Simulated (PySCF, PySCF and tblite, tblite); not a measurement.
# C7H12O: conformers and averaged spectra

Which conformers does C7H12O (`C=CC(=O)C(C)(C)C`) populate, and what do their averaged NMR parameters look like?

Programs: PySCF 2.14.0 with density-fitted response routines of our own, and tblite 0.8.0. All values are computed, except where a source is named. Atoms count from 0 throughout.

### 1 The molecule as given

20 atoms, charge 0, multiplicity 1; geometry from: MMFF94s geometry.

Bonds of the start (Å): C0–C1 1.35, C0–H8 1.08, C0–H9 1.09, C1–C2 1.49, C1–H10 1.08, C2–C4 1.55, C2–O3 1.23, C4–C5 1.54, C4–C6 1.53, C4–C7 1.54, C5–H11 1.10, C5–H12 1.09, C5–H13 1.10, C6–H14 1.09, C6–H15 1.11, C6–H16 1.09, C7–H17 1.10, C7–H18 1.10, C7–H19 1.09.

### 2 GFN2-xTB relaxation, conformer 1

The job: settings as JSON, then the geometry in Å.

```
{"job": {"xc": "GFN2-xTB", "basis": "xTB", "kind": "relax"}, "charge": 0, "multiplicity": 1}
C      3.153700    -0.361500    -0.122300
C      1.827600    -0.491400    -0.355700
C      0.844600     0.358900     0.372400
O      1.223600     1.215100     1.167000
C     -0.663000     0.148500     0.069000
C     -1.503400     1.132000     0.900000
C     -1.077100    -1.278000     0.425900
C     -0.932700     0.428400    -1.419200
H      3.872900    -0.983300    -0.637700
H      3.524100     0.374500     0.587200
H      1.463100    -1.233300    -1.051700
H     -1.336800     0.975000     1.977000
H     -2.575300     1.011600     0.719800
H     -1.231600     2.172000     0.674000
H     -0.583700    -2.018100    -0.197500
H     -0.823600    -1.508600     1.482700
H     -2.156800    -1.419300     0.313200
H     -0.441300    -0.308100    -2.073800
H     -2.012200     0.376000    -1.636000
H     -0.577300     1.420400    -1.707100
```

The run is started by

```
> OMP_NUM_THREADS=1 python ens_run.py task.json out
```

One launch serves the whole session.

What it wrote:

```text
step      E/eV     max force
  0    -683.84367    1.364
  1    -683.87865    1.344
  2    -683.89949    0.275
  3    -683.90540    0.383
  4    -683.91249    0.256
  5    -683.91582    0.202
  6    -683.92042    0.243
  7    -683.92348    0.225
  8    -683.92552    0.110
  9    -683.92650    0.089
 10    -683.92745    0.110
 11    -683.92850    0.119
 12    -683.92936    0.084
 13    -683.92983    0.041
 14    -683.93011    0.038
 15    -683.93011    0.038
 16    -683.93024    0.032
 17    -683.93056    0.032
 18    -683.93067    0.040
 19    -683.93084    0.027
 20    -683.93095    0.033
 21    -683.93109    0.032
 22    -683.93123    0.029
 23    -683.93133    0.024
 24    -683.93144    0.021
 25    -683.93152    0.026
 26    -683.93158    0.020
 27    -683.93163    0.016
 28    -683.93169    0.020
 29    -683.93174    0.016
 30    -683.93177    0.012
 31    -683.93179    0.011
 32    -683.93182    0.014
 33    -683.93186    0.017
 34    -683.93190    0.015
 35    -683.93193    0.011
 36    -683.93195    0.012
 37    -683.93198    0.013
 38    -683.93201    0.016
 39    -683.93204    0.013
 40    -683.93206    0.011
 41    -683.93208    0.013
 42    -683.93210    0.013
 43    -683.93212    0.011
 44    -683.93214    0.010
 45    -683.93216    0.008
 46    -683.93217    0.008
 47    -683.93218    0.010
 48    -683.93219    0.007
 49    -683.93219    0.003
```

The energy fell by 0.089 eV, and the atoms moved 0.05 Å (root mean square).

GFN2-xTB relaxation, conformer 2:

The job: settings as JSON, then the geometry in Å.

```
{"job": {"xc": "GFN2-xTB", "basis": "xTB", "kind": "relax"}, "charge": 0, "multiplicity": 1}
C      2.557400    -0.243100     0.075000
C      1.896600     0.889800    -0.145800
C      0.435500     1.167300    -0.166900
O      0.081900     2.331100    -0.175500
C     -0.601600     0.040800    -0.194700
C     -1.987100     0.671400    -0.380800
C     -0.593100    -0.707200     1.145600
C     -0.335200    -0.906300    -1.370600
H      3.639200    -0.241600     0.073600
H      2.089000    -1.206400     0.273800
H      2.468800     1.809100    -0.310000
H     -2.027800     1.231900    -1.311800
H     -2.204100     1.358500     0.433200
H     -2.751700    -0.101400    -0.402600
H     -1.402600    -1.434600     1.158300
H      0.339100    -1.232800     1.323400
H     -0.750100    -0.007400     1.964100
H     -0.345400    -0.350400    -2.306400
H      0.621900    -1.410800    -1.286800
H     -1.119000    -1.660100    -1.413900
```

What it wrote:

```text
step      E/eV     max force
  0    -683.77716    0.479
  1    -683.78128    0.297
  2    -683.78361    0.177
  3    -683.78425    0.066
  4    -683.78446    0.043
  5    -683.78455    0.027
  6    -683.78458    0.030
  7    -683.78462    0.018
  8    -683.78466    0.019
  9    -683.78469    0.019
 10    -683.78472    0.017
 11    -683.78475    0.018
 12    -683.78480    0.022
 13    -683.78487    0.025
 14    -683.78495    0.029
 15    -683.78505    0.032
 16    -683.78521    0.036
 17    -683.78544    0.052
 18    -683.78572    0.059
 19    -683.78599    0.045
 20    -683.78621    0.042
 21    -683.78640    0.039
 22    -683.78663    0.046
 23    -683.78691    0.040
 24    -683.78722    0.043
 25    -683.78753    0.090
 26    -683.78788    0.107
 27    -683.78835    0.088
 28    -683.78922    0.130
 29    -683.79016    0.071
 30    -683.79107    0.280
 31    -683.79305    0.143
 32    -683.79505    0.107
 33    -683.79694    0.098
 34    -683.79746    0.077
 35    -683.79883    0.087
 36    -683.79999    0.063
 37    -683.80075    0.062
 38    -683.80153    0.071
 39    -683.80267    0.090
 40    -683.80434    0.145
 41    -683.80610    0.111
 42    -683.80717    0.129
 43    -683.80787    0.063
 44    -683.80836    0.053
 45    -683.80921    0.044
 46    -683.80953    0.040
 47    -683.80974    0.033
 48    -683.80993    0.035
 49    -683.81025    0.038
 50    -683.81068    0.051
 51    -683.81122    0.057
 52    -683.81187    0.058
 53    -683.81262    0.066
 54    -683.81321    0.073
 55    -683.81340    0.074
 56    -683.81374    0.028
 57    -683.81384    0.038
 58    -683.81408    0.035
 59    -683.81440    0.052
 60    -683.81485    0.038
 61    -683.81515    0.032
 62    -683.81534    0.034
 63    -683.81550    0.036
 64    -683.81573    0.032
 65    -683.81597    0.029
 66    -683.81616    0.024
 67    -683.81626    0.019
 68    -683.81632    0.017
 69    -683.81638    0.015
 70    -683.81644    0.013
 71    -683.81649    0.014
 72    -683.81653    0.014
 73    -683.81657    0.014
 74    -683.81661    0.017
 75    -683.81665    0.012
 76    -683.81668    0.016
 77    -683.81671    0.009
 78    -683.81672    0.008
 79    -683.81674    0.008
 80    -683.81677    0.011
 81    -683.81679    0.013
 82    -683.81681    0.013
 83    -683.81683    0.011
 84    -683.81685    0.007
 85    -683.81686    0.007
 86    -683.81687    0.006
 87    -683.81687    0.005
 88    -683.81688    0.004
 89    -683.81688    0.004
```

Hardware: 1 thread of Arm Neoverse V2, shared host.

The energy fell by 0.040 eV, and the atoms moved 0.36 Å (root mean square).

### 3 DFT optimisation, start 1: PBE0-D3(BJ)/def2-SVP

The job: settings as JSON, then the geometry in Å.

```
{"job": {"kind": "geom", "xc": "PBE0", "basis": "def2-SVP", "d3": "d3bj", "grid": 1, "maxiter": 40}, "charge": 0, "multiplicity": 1}
C      3.090281    -0.375366    -0.138343
C      1.784084    -0.489735    -0.343205
C      0.823595     0.376549     0.380269
O      1.132434     1.483107     0.761040
C     -0.572782    -0.203081     0.618560
C     -1.581256     0.943937     0.704506
C     -0.576998    -0.984211     1.938095
C     -0.945184    -1.121592    -0.551535
H      3.814459    -0.988838    -0.647082
H      3.464657     0.354440     0.561712
H      1.391398    -1.214076    -1.039578
H     -1.320876     1.615347     1.518908
H     -2.582863     0.555947     0.874088
H     -1.577980     1.518984    -0.218003
H      0.082717    -1.847050     1.899869
H     -0.257541    -0.343639     2.757522
H     -1.584295    -1.336444     2.150552
H     -0.290056    -1.986787    -0.611277
H     -1.966032    -1.476578    -0.425858
H     -0.883993    -0.578358    -1.492312
```

What it wrote:

```text
step      E/eV     max force
  0     -9483.54423   0.6114
  1     -9483.65189   0.3863
  2     -9483.67885   0.3602
  3     -9483.67806   0.3028
  4     -9483.68437   0.3307
  5     -9483.68742   0.2519
  6     -9483.69329   0.2245
  7     -9483.69852   0.1821
  8     -9483.70028   0.5925
  9     -9483.70650   0.3523
 10     -9483.71578   0.5357
 11     -9483.71058   0.7911
 12     -9483.72204   0.2775
 13     -9483.72560   0.4300
 14     -9483.72912   0.3046
 15     -9483.72746   0.5379
 16     -9483.73214   0.2274
 17     -9483.72891   0.5388
 18     -9483.73418   0.0614
 19     -9483.73561   0.0774
 20     -9483.73682   0.0330
 21     -9483.73798   0.0545
 22     -9483.73888   0.1248
 23     -9483.73940   0.0550
 24     -9483.73968   0.0275
 25     -9483.73974   0.0249
```

Wall time 4.9 min (1 thread of Arm Neoverse V2, shared host); peak memory 0.72 GiB.

The energy fell by 0.196 eV, and the atoms moved 0.41 Å (root mean square).

### 4 DFT optimisation, start 2: PBE0-D3(BJ)/def2-SVP

The job: settings as JSON, then the geometry in Å.

```
{"job": {"kind": "geom", "xc": "PBE0", "basis": "def2-SVP", "d3": "d3bj", "grid": 1, "maxiter": 40}, "charge": 0, "multiplicity": 1}
C      2.636955    -0.119550    -0.005558
C      1.833005     0.854346    -0.395681
C      0.449467     1.098730     0.092026
O      0.181560     2.133941     0.654631
C     -0.614993     0.022116    -0.148808
C     -1.938444     0.731252    -0.454918
C     -0.755951    -0.764275     1.162498
C     -0.256265    -0.917055    -1.299705
H      3.653126    -0.187107    -0.357728
H      2.331361    -0.874683     0.699111
H      2.196394     1.630193    -1.058271
H     -1.874480     1.260602    -1.403379
H     -2.163737     1.453712     0.325084
H     -2.749787     0.009724    -0.513090
H     -1.563853    -1.487515     1.072585
H      0.159612    -1.300164     1.400082
H     -0.983829    -0.087334     1.982570
H     -0.065393    -0.353191    -2.210413
H      0.624205    -1.511512    -1.073620
H     -1.087118    -1.594569    -1.486288
```

What it wrote:

```text
step      E/eV     max force
  0     -9483.41874   0.6344
  1     -9483.49289   0.3422
  2     -9483.51610   0.8203
  3     -9483.51451   0.5121
  4     -9483.52464   0.3707
  5     -9483.53429   0.2300
  6     -9483.54611   0.7304
  7     -9483.55678   0.5791
  8     -9483.57001   0.4335
  9     -9483.56434   0.4564
 10     -9483.57903   0.2708
 11     -9483.58440   0.4713
 12     -9483.58617   0.2850
 13     -9483.58967   0.3565
 14     -9483.58873   0.2012
 15     -9483.59446   0.1769
 16     -9483.59395   0.2223
 17     -9483.59599   0.0643
 18     -9483.59592   0.2942
 19     -9483.59695   0.1087
 20     -9483.59702   0.0503
 21     -9483.59728   0.0599
 22     -9483.59745   0.0402
 23     -9483.59757   0.0621
 24     -9483.59750   0.0377
 25     -9483.59761   0.0175
```

Wall time 4.8 min (1 thread of Arm Neoverse V2, shared host); peak memory 0.72 GiB.

Relaxing gained 0.179 eV and moved the atoms by 0.41 Å on average (rms).

### 5 DFT optimisation, start 3: PBE0-D3(BJ)/def2-SVP

The job: settings as JSON, then the geometry in Å.

```
{"job": {"kind": "geom", "xc": "PBE0", "basis": "def2-SVP", "d3": "d3bj", "grid": 1, "maxiter": 40}, "charge": 0, "multiplicity": 1}
C      2.598180    -0.212216     0.076473
C      1.921033     0.934232    -0.043934
C      0.450562     1.171341    -0.173173
O      0.129262     2.195885    -0.784769
C     -0.615211     0.215786     0.409271
C     -1.892937     0.334322    -0.455557
C     -0.996865     0.616020     1.840655
C     -0.150852    -1.244920     0.335661
H      3.681701    -0.188594     0.160060
H      2.141432    -1.191397     0.098135
H      2.485783     1.865727    -0.054326
H     -1.694158     0.062730    -1.499097
H     -2.283420     1.358897    -0.450845
H     -2.687616    -0.324749    -0.087331
H     -1.868360     0.050064     2.189693
H     -0.194628     0.433195     2.558843
H     -1.245113     1.682245     1.896639
H      0.199174    -1.494702    -0.672649
H      0.667651    -1.463520     1.024913
H     -0.967367    -1.931816     0.586892
```

What it wrote:

```text
step      E/eV     max force
  0     -9483.31222   1.8207
  1     -9483.46062   0.6712
  2     -9483.50413   0.3137
  3     -9483.50601   0.3282
  4     -9483.51490   0.0734
  5     -9483.51753   0.2664
  6     -9483.52034   0.2727
  7     -9483.52442   0.5087
  8     -9483.52665   0.3587
  9     -9483.53009   0.5758
 10     -9483.53383   0.2157
 11     -9483.53681   0.1617
 12     -9483.54104   0.4643
 13     -9483.54645   0.2228
 14     -9483.55050   0.5102
 15     -9483.54896   0.6603
 16     -9483.56180   0.6503
 17     -9483.56302   0.8897
 18     -9483.57216   0.1756
 19     -9483.57525   0.3251
 20     -9483.57900   0.2454
 21     -9483.58348   0.2600
 22     -9483.58165   0.3793
 23     -9483.58557   0.2222
 24     -9483.58638   0.2267
 25     -9483.58732   0.1490
 26     -9483.58936   0.1022
 27     -9483.59141   0.1281
 28     -9483.59084   0.5653
 29     -9483.59347   0.0615
 30     -9483.59410   0.0670
 31     -9483.59441   0.2009
 32     -9483.59505   0.0997
 33     -9483.59533   0.0630
 34     -9483.59558   0.0397
 35     -9483.59592   0.0558
 36     -9483.59634   0.0909
 37     -9483.59663   0.0543
 38     -9483.59702   0.0389
 39     -9483.59719   0.0207
```

It took 7.5 min on 1 thread of Arm Neoverse V2, shared host; peak memory 0.73 GiB.

Gain 0.285 eV; displacement 0.59 Å root mean square.

### 6 Shieldings, conformer 1: wB97X-D/pcSseg-1 in chloroform

The job: settings as JSON, then the geometry in Å.

```
{"job": {"xc": "wB97X-D", "basis": "pcSseg-1", "solvent": "chloroform", "kind": "nmr", "pop": true}, "charge": 0, "multiplicity": 1}
C      3.146852    -0.265370    -0.175362
C      1.896924    -0.667972     0.069151
C      0.814402     0.331419     0.323495
O      1.056418     1.518360     0.323678
C     -0.601379    -0.200495     0.574462
C     -1.542073     0.977678     0.804198
C     -0.583020    -1.104890     1.814233
C     -1.054975    -1.000060    -0.654827
H      3.956760    -0.973691    -0.367241
H      3.372340     0.806074    -0.184725
H      1.647063    -1.732780     0.081656
H     -1.222166     1.575604     1.669312
H     -2.566231     0.616848     0.985541
H     -1.555315     1.648358    -0.066386
H      0.069626    -1.981373     1.686208
H     -0.240997    -0.553185     2.703368
H     -1.599536    -1.476467     2.018227
H     -0.416779    -1.876162    -0.845504
H     -2.082609    -1.366334    -0.501702
H     -1.051537    -0.373004    -1.559854
```

What it wrote:

```text
coarse grid: 16128 points
cycle   1  E = -348.8203280348  dE =  1.102e+00  |g| = 8.280e-01  |ddm| = 3.785e+00
cycle   2  E = -348.6937368633  dE =  1.266e-01  |g| = 1.230e+00  |ddm| = 1.804e+00
cycle   3  E = -348.9585445173  dE = -2.648e-01  |g| = 6.895e-02  |ddm| = 1.162e+00
cycle   4  E = -348.9596420146  dE = -1.097e-03  |g| = 3.771e-02  |ddm| = 8.338e-02
cycle   5  E = -348.9599997928  dE = -3.578e-04  |g| = 7.815e-03  |ddm| = 4.105e-02
cycle   6  E = -348.9600172148  dE = -1.742e-05  |g| = 3.088e-03  |ddm| = 1.307e-02
cycle   7  E = -348.9600208570  dE = -3.642e-06  |g| = 1.153e-03  |ddm| = 5.654e-03
final grid: 154128 points
cycle   8  E = -349.0236247929  dE = -2.196e-04  |g| = 4.005e-03  |ddm| = 5.347e-02
cycle   9  E = -349.0236286699  dE = -3.877e-06  |g| = 2.491e-03  |ddm| = 9.520e-03
cycle  10  E = -349.0236301097  dE = -1.440e-06  |g| = 5.527e-04  |ddm| = 2.394e-03
cycle  11  E = -349.0236302212  dE = -1.115e-07  |g| = 1.540e-04  |ddm| = 1.126e-03
cycle  12  E = -349.0236302278  dE = -6.600e-09  |g| = 4.915e-05  |ddm| = 2.203e-04
cycle  13  E = -349.0236302291  dE = -1.356e-09  |g| = 1.948e-05  |ddm| = 1.218e-04
cycle  14  E = -349.0236302293  dE = -1.517e-10  |g| = 7.203e-06  |ddm| = 3.583e-05
converged SCF energy = -349.0236302293

GIAO shielding tensors (ppm)
atom      isotropic    diamagn.    paramagn.     s11        s22        s33       span
  0 C       42.463     253.097    -210.635    -84.423     36.922    174.889    259.312
  1 C       47.165     260.530    -213.365    -76.912     62.675    155.733    232.645
  2 C      -26.523     251.261    -277.784   -118.869    -56.645     95.944    214.813
  3 O     -241.661     404.315    -645.976   -771.266   -349.452    395.734   1167.000
  4 C      140.364     248.565    -108.201    123.633    135.736    161.723     38.090
  5 C      158.289     246.703     -88.414    146.711    148.624    179.531     32.819
  6 C      157.888     247.421     -89.533    141.396    148.036    184.232     42.836
  7 C      157.701     249.018     -91.317    141.276    147.766    184.060     42.783
  8 H       25.005      27.395      -2.390     22.211     24.456     28.349      6.138
  9 H       24.264      30.707      -6.443     21.125     23.001     28.666      7.541
 10 H       24.303      33.246      -8.943     19.502     22.697     30.711     11.209
 11 H       30.133      31.205      -1.073     26.909     27.219     36.270      9.361
 12 H       30.695      30.925      -0.230     26.880     29.103     36.103      9.222
 13 H       30.135      31.372      -1.237     26.900     27.235     36.270      9.370
 14 H       29.911      30.952      -1.040     25.616     28.628     35.491      9.875
 15 H       30.489      30.422       0.067     26.542     28.085     36.840     10.298
 16 H       30.269      30.364      -0.095     26.787     28.221     35.799      9.013
 17 H       29.912      32.141      -2.229     25.636     28.636     35.465      9.829
 18 H       30.264      31.487      -1.223     26.775     28.221     35.796      9.021
 19 H       30.492      31.765      -1.272     26.579     28.071     36.826     10.247
```

It took 37 s on 1 thread of Arm Neoverse V2, shared host; peak memory 1.1 GiB.

This run: HOMO -9.20 eV, LUMO 0.20 eV; dipole 3.35 D.

### 7 Single-point energy, conformer 1: PBE0/def2-SVPD in chloroform

The job, as its differences from that of step 6:

```diff
@@ -1,2 +1,2 @@
-{"job": {"xc": "wB97X-D", "basis": "pcSseg-1", "solvent": "chloroform", "kind": "nmr", "pop": true}, "charge": 0, "multiplicity": 1}
+{"job": {"xc": "PBE0", "basis": "def2-SVPD", "solvent": "chloroform", "kind": "sp"}, "charge": 0, "multiplicity": 1}
 C      3.146852    -0.265370    -0.175362
```

What it wrote:

```text
coarse grid: 16128 points
cycle   1  E = -348.3403047029  dE =  7.423e-01  |g| = 7.749e-01  |ddm| = 1.059e+01
cycle   2  E = -348.0440428723  dE =  2.963e-01  |g| = 1.459e+00  |ddm| = 4.378e+00
cycle   3  E = -348.4622099898  dE = -4.182e-01  |g| = 1.778e-01  |ddm| = 3.076e+00
cycle   4  E = -348.4696079810  dE = -7.398e-03  |g| = 4.739e-02  |ddm| = 5.027e-01
cycle   5  E = -348.4701204382  dE = -5.125e-04  |g| = 1.292e-02  |ddm| = 1.638e-01
cycle   6  E = -348.4701593278  dE = -3.889e-05  |g| = 3.726e-03  |ddm| = 3.380e-02
cycle   7  E = -348.4701622602  dE = -2.932e-06  |g| = 1.565e-03  |ddm| = 1.096e-02
final grid: 154128 points
cycle   8  E = -348.5298405279  dE = -7.065e-05  |g| = 1.330e-02  |ddm| = 5.590e-01
cycle   9  E = -348.5297687195  dE =  7.181e-05  |g| = 2.313e-02  |ddm| = 9.916e-02
cycle  10  E = -348.5298793802  dE = -1.107e-04  |g| = 2.922e-03  |ddm| = 4.312e-02
cycle  11  E = -348.5298811720  dE = -1.792e-06  |g| = 3.469e-04  |ddm| = 5.729e-03
cycle  12  E = -348.5298811880  dE = -1.602e-08  |g| = 2.430e-04  |ddm| = 2.097e-03
cycle  13  E = -348.5298812029  dE = -1.491e-08  |g| = 4.753e-05  |ddm| = 8.484e-04
cycle  14  E = -348.5298812034  dE = -5.467e-10  |g| = 1.420e-05  |ddm| = 1.988e-04
converged SCF energy = -348.5298812034
```

Wall time 20 s (1 thread of Arm Neoverse V2, shared host); peak memory 1 GiB.

This run: HOMO -7.31 eV, LUMO -1.70 eV; dipole 3.45 D.

(Continued in part 2 of 2.)
